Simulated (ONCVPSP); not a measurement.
**La: generating and testing an ONCV potential**

Do these settings give a usable potential? It is generated, then checked for transferability, scattering, ghosts and hardness.

Method: ONCVPSP 4.0.1.1 (patched build), PBEsol, scalar-relativistic.

**1. The design**

The settings as typed:

```
element                 : lanthanum (La, Z = 57)
type                    : optimised norm-conserving Vanderbilt (ONCV)
frozen core             : [Kr] 4d10
valence charge          : 11
reference configuration : 5s2 5p6 5d1 6s1.5 6p0.5
partial waves           : 5s+6s: rc 2.35 bohr, ncon 4, nbas 9, qcut 6.3 1/bohr, 3 projectors, debl 2.5 Ha; 5p+6p: rc 3.15 bohr, ncon 4, nbas 9, qcut 5.4 1/bohr, 2 projectors; 5d: rc 3.70 bohr, ncon 4, nbas 9, qcut 4.9 1/bohr, 2 projectors, debl 0.6 Ha; f scattering state at 0.09 Ha: rc 2.95 bohr, ncon 4, nbas 8, qcut 4.2 1/bohr, 2 projectors, debl 0.8 Ha
local potential         : polynomial inside 2.30 bohr (lpopt 3, dvloc0 0 Ha)
core correction         : not asked for
```

An earlier all-electron run gives the scale for the radii.

All-electron outer shells of the reference configuration (PBEsol, scalar-relativistic, ld1.x):

```json
{"shell": "4d", "level (eV)": "-104.34", "outermost node (bohr)": "0.32", "outermost maximum (bohr)": "0.68"}
{"shell": "5s", "level (eV)": "-39.52", "outermost node (bohr)": "0.77", "outermost maximum (bohr)": "1.41"}
{"shell": "5p", "level (eV)": "-22.96", "outermost node (bohr)": "0.83", "outermost maximum (bohr)": "1.58"}
{"shell": "4f", "level (eV)": "-4.95", "outermost node (bohr)": "–", "outermost maximum (bohr)": "0.75"}
{"shell": "6s", "level (eV)": "-4.02", "outermost node (bohr)": "1.86", "outermost maximum (bohr)": "3.79"}
{"shell": "5d", "level (eV)": "-3.55", "outermost node (bohr)": "0.95", "outermost maximum (bohr)": "2.21"}
{"shell": "6p", "level (eV)": "-1.61", "outermost node (bohr)": "2.20", "outermost maximum (bohr)": "4.93"}
```

**2. The generation run**

Input file La.dat:

```
# ATOM AND REFERENCE CONFIGURATION
# atsym  z   nc   nv     iexc    psfile
  La 57.00    9    5  -116133      upf
#
#   n    l    f
    1    0    2.00
    2    0    2.00
    2    1    6.00
    3    0    2.00
    3    1    6.00
    3    2   10.00
    4    0    2.00
    4    1    6.00
    4    2   10.00
    5    0    2.00
    5    1    6.00
    5    2    1.00
    6    0    1.50
    6    1    0.50
#
# PSEUDOPOTENTIAL AND OPTIMIZATION
# lmax
    3
#
#   l,   rc,      ep,       ncon, nbas, qcut
    0    2.35    0.00    4    9    6.30
    1    3.15    0.00    4    9    5.40
    2    3.70    0.00    4    9    4.90
    3    2.95    0.09    4    8    4.20
#
# LOCAL POTENTIAL
# lloc, lpopt,  rc(5),   dvloc0
    4    3    2.30    0.00
#
# VANDERBILT-KLEINMAN-BYLANDER PROJECTORs
# l, nproj, debl
    0    3    2.50
    1    2    1.00
    2    2    0.60
    3    2    0.80
#
# MODEL CORE CHARGE
# icmod, fcfact, rcfact
    0    0.00    0.00
#
# LOG DERIVATIVE ANALYSIS
# epsh1, epsh2, depsh
   -3.00    5.00    0.02
#
# OUTPUT GRID
# rlmax, drl
    6.00    0.01
#
# TEST CONFIGURATIONS
# ncnf
    4
# nvcnf
#   n    l    f
    5
    5    0    2.00
    5    1    6.00
    5    2    1.00
    6    0    2.00
    6    1    0.00
#
    5
    5    0    2.00
    5    1    6.00
    5    2    1.00
    6    0    1.00
    6    1    0.00
#
    5
    5    0    2.00
    5    1    6.00
    5    2    1.00
    6    0    0.00
    6    1    0.00
#
    5
    5    0    2.00
    5    1    6.00
    5    2    0.00
    6    0    2.00
    6    1    0.00
#
```

The run is started by

```sh
$ oncvpsp.x < La.dat > La.out
```

What the program wrote to La.out (without the consistency checks and plot data):

```text
ONCVPSP  (Optimized Norm-Conservinng Vanderbilt PSeudopotential)
scalar-relativistic version 4.0.1.1, modified

#   n    l    f        energy (Ha)
    1    0    2.00    -1.4234924E+03
    2    0    2.00    -2.2663496E+02
    2    1    6.00    -2.0315211E+02
    3    0    2.00    -4.8483454E+01
    3    1    6.00    -4.0985956E+01
    3    2   10.00    -3.0208173E+01
    4    0    2.00    -9.8008373E+00
    4    1    6.00    -7.3622682E+00
    4    2   10.00    -3.8345309E+00
    5    0    2.00    -1.4521872E+00
    5    1    6.00    -8.4368508E-01
    5    2    1.00    -1.3041851E-01
    6    0    1.50    -1.4775775E-01
    6    1    0.50    -5.9247610E-02

Reference configufation results
  iterations    25
  all-electron total energy (Ha)   -8.48996054D+03

Begin loop to  construct optimized pseudo wave functions
and semi-local pseudopoentials for all angular momenta

   Wellstate for l =  0  n =  8
     eigenvalue =   2.3522
     asymptotic potential =   2.8522
     half-point radius =  4.4828

Calculating optimized projector #   1

 for l=   0

    Fraction of norm inside rc  0.928824
    Optimizing pswf for qcut=   6.30 a_B^-1,  ecut=  19.85 Ha
    Residual kinetic energy error=  1.70D-08 Ha

    Energy error per electron        Cutoff
         Ha          eV             Ha
         0.01000     0.27211        8.82
         0.00100     0.02721       11.63
         0.00010     0.00272       13.94
         0.00001     0.00027       15.82

Calculating optimized projector #   2

 for l=   0

    Fraction of norm inside rc  0.059380
    Optimizing pswf for qcut=   6.30 a_B^-1,  ecut=  19.85 Ha
    Residual kinetic energy error=  1.85D-08 Ha

    Energy error per electron        Cutoff
         Ha          eV             Ha
         0.01000     0.27211        6.78
         0.00100     0.02721       10.38
         0.00010     0.00272       13.15
         0.00001     0.00027       15.46

Calculating optimized projector #   3

 for l=   0

    Fraction of norm inside rc  0.141574
    Optimizing pswf for qcut=   6.30 a_B^-1,  ecut=  19.85 Ha
    Residual kinetic energy error=  6.31D-07 Ha

    Energy error per electron        Cutoff
         Ha          eV             Ha
         0.01000     0.27211       10.68
         0.00100     0.02721       13.77
         0.00010     0.00272       16.06
         0.00001     0.00027       18.01

Calculating optimized projector #   1

 for l=   1

    Fraction of norm inside rc  0.968616
    Optimizing pswf for qcut=   5.40 a_B^-1,  ecut=  14.59 Ha
    Residual kinetic energy error=  1.01D-09 Ha

    Energy error per electron        Cutoff
         Ha          eV             Ha
         0.01000     0.27211        3.92
         0.00100     0.02721        5.21
         0.00010     0.00272        6.36
         0.00001     0.00027        7.22

Calculating optimized projector #   2

 for l=   1

    Fraction of norm inside rc  0.063305
    Optimizing pswf for qcut=   5.40 a_B^-1,  ecut=  14.59 Ha
    Residual kinetic energy error=  9.29D-10 Ha

    Energy error per electron        Cutoff
         Ha          eV             Ha
         0.01000     0.27211        2.59
         0.00100     0.02721        3.99
         0.00010     0.00272        5.19
         0.00001     0.00027        8.20

   Wellstate for l =  2  n =  7
     eigenvalue =   0.4696
     asymptotic potential =   0.9696
     half-point radius =  9.2069

Calculating optimized projector #   1

 for l=   2

    Fraction of norm inside rc  0.768970
    Optimizing pswf for qcut=   4.90 a_B^-1,  ecut=  12.01 Ha
    Residual kinetic energy error=  5.75D-10 Ha

    Energy error per electron        Cutoff
         Ha          eV             Ha
         0.01000     0.27211        4.17
         0.00100     0.02721        5.83
         0.00010     0.00272        7.21
         0.00001     0.00027        8.43

Calculating optimized projector #   2

 for l=   2

    Fraction of norm inside rc  0.156580
    Optimizing pswf for qcut=   4.90 a_B^-1,  ecut=  12.01 Ha
    Residual kinetic energy error=  9.70D-10 Ha

    Energy error per electron        Cutoff
         Ha          eV             Ha
         0.01000     0.27211        4.08
         0.00100     0.02721        5.86
         0.00010     0.00272        7.34
         0.00001     0.00027        8.59

WARNING wellstate: localized bound state found for n= 4 l= 3
WARNING this state with energy -0.18201485
WARNING will be used for the first projector

   Wellstate for l =  3  n =  6
     eigenvalue =   0.6180
     asymptotic potential =   1.1180
     half-point radius =  7.7059

Calculating optimized projector #   1

 for l=   3

    Fraction of norm inside rc  0.975603
    Optimizing pswf for qcut=   4.20 a_B^-1,  ecut=   8.82 Ha
    Residual kinetic energy error=  1.88D-02 Ha

    Energy error per electron        Cutoff
         Ha          eV             Ha
         0.01000     0.27211       11.34
         0.00100     0.02721       29.43
         0.00010     0.00272       37.23
         0.00001     0.00027       56.62

Calculating optimized projector #   2

 for l=   3

    Fraction of norm inside rc  0.190151
    Optimizing pswf for qcut=   4.20 a_B^-1,  ecut=   8.82 Ha
    Residual kinetic energy error=  4.44D-02 Ha

    Energy error per electron        Cutoff
         Ha          eV             Ha
         0.01000     0.27211       14.69
         0.00100     0.02721       36.51
         0.00010     0.00272       42.06
         0.00001     0.00027       53.55

Construct Vanderbilt / Kleinmman-Bylander projectors

B matrix Hermiticity error, ll=   0
   1   2    8.8283E-05
   1   3    3.3131E-04
   2   3   -9.0263E-05

  Orthonormal projector coefficients  8.9955E+00  2.7650E-01 -1.1951E-01

B matrix Hermiticity error, ll=   1
   1   2    3.2066E-05

  Orthonormal projector coefficients  2.0178E+00  2.8317E-01

B matrix Hermiticity error, ll=   2
   1   2   -2.2397E-05

  Orthonormal projector coefficients  4.7039E-01  8.9365E-02

B matrix Hermiticity error, ll=   3
   1   2   -6.7382E-05

  Orthonormal projector coefficients -4.5349E+00 -2.2853E+00

Pseudoatom total energy  -31.765646

Diagnostic tests using Vanderbilt-Kleinman-Bylander pseudopotentials
  1 or more projectors used as specified by nproj input data

   l    rcore       rmatch      e in        delta e   norm test  slope test

   0   2.3597981   2.4314467  -1.4521872  -0.0000002   1.0001081   1.0001054
   0   2.3597981   2.4314467  -0.1477577   0.0000015   1.0000264   1.0000208
   0   2.3597981   2.4314467   2.3522423   0.0000298   1.0002412   1.0002412

   1   3.1635588   3.2596113  -0.8436851   0.0000004   1.0000485   1.0000460
   1   3.1635588   3.2596113  -0.0592476   0.0000005   1.0000157   1.0000125

   2   3.7181028   3.8309924  -0.1304185   0.0000000   1.0000268   1.0000303
   2   3.7181028   3.8309924   0.4695815   0.0000031   1.0000715   1.0000715

   3   2.9620891   3.0520246  -0.1820149  -0.0000001   1.0001671   1.0001702
   3   2.9620891   3.0520246   0.6179851   0.0000051   1.0000656   1.0000656

 Testing for bound ghosts
   n   l    E NL Schr. Eq   E Basis Diag.   E Cutoff

   1   0       -1.452187       -1.452187     80.69
   2   0       -0.147756       -0.122186     80.69

   2   1       -0.843685       -0.843685     39.74
   3   1       -0.059247       -0.045678     39.74

   3   2       -0.130418       -0.130326     32.09

       3                       -0.181960     44.47  WARNING - GHOST(-)

 Testing for highly-localized positive-energy ghosts
       l    <radius>/rc     E Basis Diag.   E Cutoff

       0        0.590742       12.055654     80.69  WARNING - GHOST(+)

Test configuration 0

   n   l     f        eae           eps        diff
   1   0  2.0000-1423.49236761
   2   0  2.0000 -226.63495946
   2   1  6.0000 -203.15210735
   3   0  2.0000  -48.48345355
   3   1  6.0000  -40.98595596
   3   2 10.0000  -30.20817334
   4   0  2.0000   -9.80083730
   4   1  6.0000   -7.36226817
   4   2 10.0000   -3.83453086
   5   0  2.0000   -1.45218722   -1.45218743   -2.11D-07
   5   1  6.0000   -0.84368508   -0.84368463    4.47D-07
   5   2  1.0000   -0.13041851   -0.13041847    4.75D-08
   6   0  1.5000   -0.14775775   -0.14775626    1.49D-06
   6   1  0.5000   -0.05924761   -0.05924712    4.90D-07

    Total energies and differences
      AE_ref= -8.48996054D+03  AE_tst= -8.48996054D+03  dif=  0.00D+00
      PS_ref= -3.17656457D+01  PS_tst= -3.17656457D+01  dif=  4.62D-14
      PSP excitation error= -4.62D-14

Test configuration 1

   n   l     f        eae           eps        diff
   1   0  2.0000-1423.47120850
   2   0  2.0000 -226.61389633
   2   1  6.0000 -203.13106047
   3   0  2.0000  -48.46231154
   3   1  6.0000  -40.96481728
   3   2 10.0000  -30.18704293
   4   0  2.0000   -9.77972624
   4   1  6.0000   -7.34117624
   4   2 10.0000   -3.81348155
   5   0  2.0000   -1.43131611   -1.43137831   -6.22D-05
   5   1  6.0000   -0.82316012   -0.82322368   -6.36D-05
   5   2  1.0000   -0.11402178   -0.11402890   -7.12D-06
   6   0  2.0000   -0.13616429   -0.13616162    2.67D-06

    Total energies and differences
      AE_ref= -8.48996054D+03  AE_tst= -8.49000440D+03  dif= -4.39D-02
      PS_ref= -3.17656457D+01  PS_tst= -3.18095089D+01  dif= -4.39D-02
      PSP excitation error=  1.29D-06

Test configuration 2

   n   l     f        eae           eps        diff
   1   0  2.0000-1423.68818955
   2   0  2.0000 -226.83009666
   2   1  6.0000 -203.34729219
   3   0  2.0000  -48.67852976
   3   1  6.0000  -41.18103484
   3   2 10.0000  -30.40322640
   4   0  2.0000   -9.99566334
   4   1  6.0000   -7.55704826
   4   2 10.0000   -4.02918585
   5   0  2.0000   -1.64585206   -1.64597426   -1.22D-04
   5   1  6.0000   -1.03697154   -1.03706876   -9.72D-05
   5   2  1.0000   -0.31344216   -0.31340081    4.13D-05
   6   0  1.0000   -0.30768502   -0.30769316   -8.14D-06

    Total energies and differences
      AE_ref= -8.48996054D+03  AE_tst= -8.48978392D+03  dif=  1.77D-01
      PS_ref= -3.17656457D+01  PS_tst= -3.15889902D+01  dif=  1.77D-01
      PSP excitation error= -3.68D-05

Test configuration 3

   n   l     f        eae           eps        diff
   1   0  2.0000-1423.94212535
   2   0  2.0000 -227.08295197
   2   1  6.0000 -203.60018336
   3   0  2.0000  -48.93130754
   3   1  6.0000  -41.43381071
   3   2 10.0000  -30.65597537
   4   0  2.0000  -10.24775846
   4   1  6.0000   -7.80901341
   4   2 10.0000   -4.28084273
   5   0  2.0000   -1.89461073   -1.89472298   -1.12D-04
   5   1  6.0000   -1.28345931   -1.28355568   -9.64D-05
   5   2  1.0000   -0.53877599   -0.53861348    1.63D-04

    Total energies and differences
      AE_ref= -8.48996054D+03  AE_tst= -8.48938526D+03  dif=  5.75D-01
      PS_ref= -3.17656457D+01  PS_tst= -3.11902648D+01  dif=  5.75D-01
      PSP excitation error= -1.05D-04

Test configuration 4

   n   l     f        eae           eps        diff
   1   0  2.0000-1423.77335227
   2   0  2.0000 -226.91968563
   2   1  6.0000 -203.43664422
   3   0  2.0000  -48.76683213
   3   1  6.0000  -41.26933389
   3   2 10.0000  -30.49194119
   4   0  2.0000  -10.08231744
   4   1  6.0000   -7.64363013
   4   2 10.0000   -4.11580929
   5   0  2.0000   -1.72582389   -1.72478044    1.04D-03
   5   1  6.0000   -1.11043085   -1.11015269    2.78D-04
   6   0  2.0000   -0.34151416   -0.34143992    7.42D-05

    Total energies and differences
      AE_ref= -8.48996054D+03  AE_tst= -8.48976907D+03  dif=  1.91D-01
      PS_ref= -3.17656457D+01  PS_tst= -3.15741736D+01  dif=  1.91D-01
      PSP excitation error= -5.12D-06
```

Run time: 9 s. Hardware: 1 thread of Neoverse-N1, shared host.

The projector energies used in the f channel were -0.182, 0.618 Ha; the program set a typed value aside.

Partial waves on a coarse radial grid (AE all-electron, PS pseudo):

```tsv
r (bohr)	5p AE	5p PS	5d AE	5d PS
0.185	0.2861	0.0308	0.1730	0.0022
0.370	-0.1580	0.1180	-0.1136	0.0165
0.555	-0.4513	0.2472	-0.2790	0.0519
0.740	-0.1967	0.3976	-0.2060	0.1116
0.925	0.2156	0.5464	-0.0264	0.1924
1.110	0.5560	0.6732	0.1656	0.2863
1.295	0.7656	0.7631	0.3296	0.3823
1.480	0.8575	0.8091	0.4541	0.4697
1.665	0.8635	0.8114	0.5398	0.5403
1.850	0.8154	0.7766	0.5924	0.5898
2.035	0.7379	0.7147	0.6189	0.6176
2.220	0.6483	0.6367	0.6258	0.6262
2.405	0.5574	0.5528	0.6187	0.6199
2.590	0.4718	0.4703	0.6020	0.6031
2.775	0.3947	0.3943	0.5791	0.5798
2.960	0.3272	0.3272	0.5525	0.5528
3.145	0.2695	0.2695	0.5241	0.5241
3.330	0.2208	0.2208	0.4949	0.4949
3.515	0.1801	0.1801	0.4657	0.4657
3.700	0.1465	0.1465	0.4370	0.4369
3.885	0.1187	0.1187	0.4090	0.4089
4.070	0.0960	0.0960	0.3819	0.3819
4.255	0.0775	0.0775	0.3559	0.3559
4.440	0.0624	0.0624	0.3310	0.3310
4.625	0.0502	0.0502	0.3074	0.3074
4.810	0.0403	0.0403	0.2850	0.2850
```

**3. Transferability, from the output's test configurations**

The tests as a table, with energies relative to 5s2 5p6 5d1 6s1.5 6p0.5.

| valence configuration | charge | ΔE all-electron (eV) | error AE − PS (meV) |
| --- | --- | --- | --- |
| 5s2 5p6 5d1 6s2 6p0 | 0 | -1.194 | 0.0 |
| 5s2 5p6 5d1 6s1 6p0 | +1 | 4.806 | -1.0 |
| 5s2 5p6 5d1 6s0 6p0 | +2 | 15.654 | -2.9 |
| 5s2 5p6 5d0 6s2 6p0 | +1 | 5.210 | -0.1 |

**4. Scattering by logarithmic derivatives**

Taken from the files of the generation run. The phase is arctan(r·R′/R) of the radial function R, unwrapped, with energies in Ha. A pole is an energy at which the radial function vanishes at the test radius. The pseudo phase is shifted by a multiple of π to meet the all-electron one at the reference energy. Levels narrower than the energy grid can be missing from the poles. The last column is the largest difference on the grid between −0.5 and +0.5 Ha.

| channel | radius (bohr) | reference (Ha) | poles AE | poles PS | window around the reference with phases within 0.05 rad (Ha) | largest difference near zero (rad) |
| --- | --- | --- | --- | --- | --- | --- |
| s | 2.39 | -0.15 | -1.17, 3.59 | -1.17, 3.59 | the whole range | 0.000 |
| p | 3.20 | -0.06 | -0.77, 1.63 | -0.77, 1.66 | below 2.6 | 0.002 |
| d | 3.76 | -0.13 | 0.03, 1.64, 4.20 | 0.03, 1.64, 4.05 | below 2.5 | 0.000 |
| f | 3.00 | -0.18 | -0.15, 1.61, 4.50 | -0.15, 1.69 | below 2.0 | 0.001 |

Phases (rad) along the scan:

```tsv
E (Ha)	p AE	p PS	f AE	f PS
-2.98	1.412	1.412	1.419	1.418
-2.54	1.393	1.393	1.405	1.404
-2.10	1.365	1.365	1.387	1.386
-1.66	1.317	1.317	1.362	1.361
-1.22	1.178	1.178	1.324	1.323
-0.78	-1.545	-1.545	1.255	1.254
-0.34	-1.912	-1.912	0.981	0.981
0.10	-2.595	-2.595	-2.068	-2.068
0.54	-4.229	-4.227	-3.432	-3.431
0.98	-4.560	-4.557	-4.440	-4.437
1.42	-4.675	-4.671	-4.657	-4.646
1.86	-4.751	-4.743	-4.782	-4.749
2.30	-4.836	-4.816	-4.961	-4.837
2.74	-5.024	-4.944	-6.147	-4.958
3.18	-6.562	-5.553	-7.561	-5.248
3.62	-7.592	-7.428	-7.734	-6.458
4.06	-7.734	-7.688	-7.805	-7.383
4.50	-7.794	-7.771	-7.854	-7.601
4.94	-7.832	-7.818	-7.899	-7.690
```

**5. Convergence and ghost test**

From the same output: the cutoffs (Ha) at which the residual kinetic energy of the hardest occupied pseudo-wave falls to 1 and 0.1 mHa per electron are 12 Ha and 14 Ha.

The program's own ghost test: no bound ghost flagged but for a GHOST(-) flag that falls on a real empty level of the atom; GHOST(+) flagged for s at 328.1 eV.

Cutoff (Ha) at which the first wave of each channel reaches a given error (Ha per electron):

```tsv
error	s	p	d	f
1.0e-02	8.8	3.9	4.2	11.3
3.2e-03	10.3	4.6	5.0	25.1
1.0e-03	11.6	5.2	5.8	29.4
3.2e-04	12.9	5.8	6.5	31.8
1.0e-04	13.9	6.4	7.2	37.2
3.2e-05	15.1	6.8	7.9	44.9
1.0e-05	15.8	7.2	8.4	56.6
```

**6. Summary of results**

| quantity | value |
| --- | --- |
| cutoffs for 1 and 0.1 mHa per electron, occupied waves | 12 Ha and 14 Ha |
| bound ghosts | none found |
| GHOST(+) flags | s at 328 eV |
| largest test error (AE − PS) | -2.9 meV, for 5s2 5p6 5d1 6s0 6p0 |
| largest phase difference near zero energy, channels read | 0.002 rad |
| projector energies reset by the program | f: -0.182, 0.618 Ha |

What this shows: By total energies transferability is very good: the largest error is 2.9 meV on 15.7 eV, for 5s2 5p6 5d1 6s0 6p0. By its cutoff, 12 Ha for the looser tolerance, it is soft on the atom at that tolerance. That counts occupied waves only; other projectors can need more. No bound ghost shows below the valence levels. Near zero energy the phases of the channels with partial waves agree within 0.002 rad. The program also flags highly localised states, GHOST(+) (s). All of this concerns the isolated atom, not yet a solid.
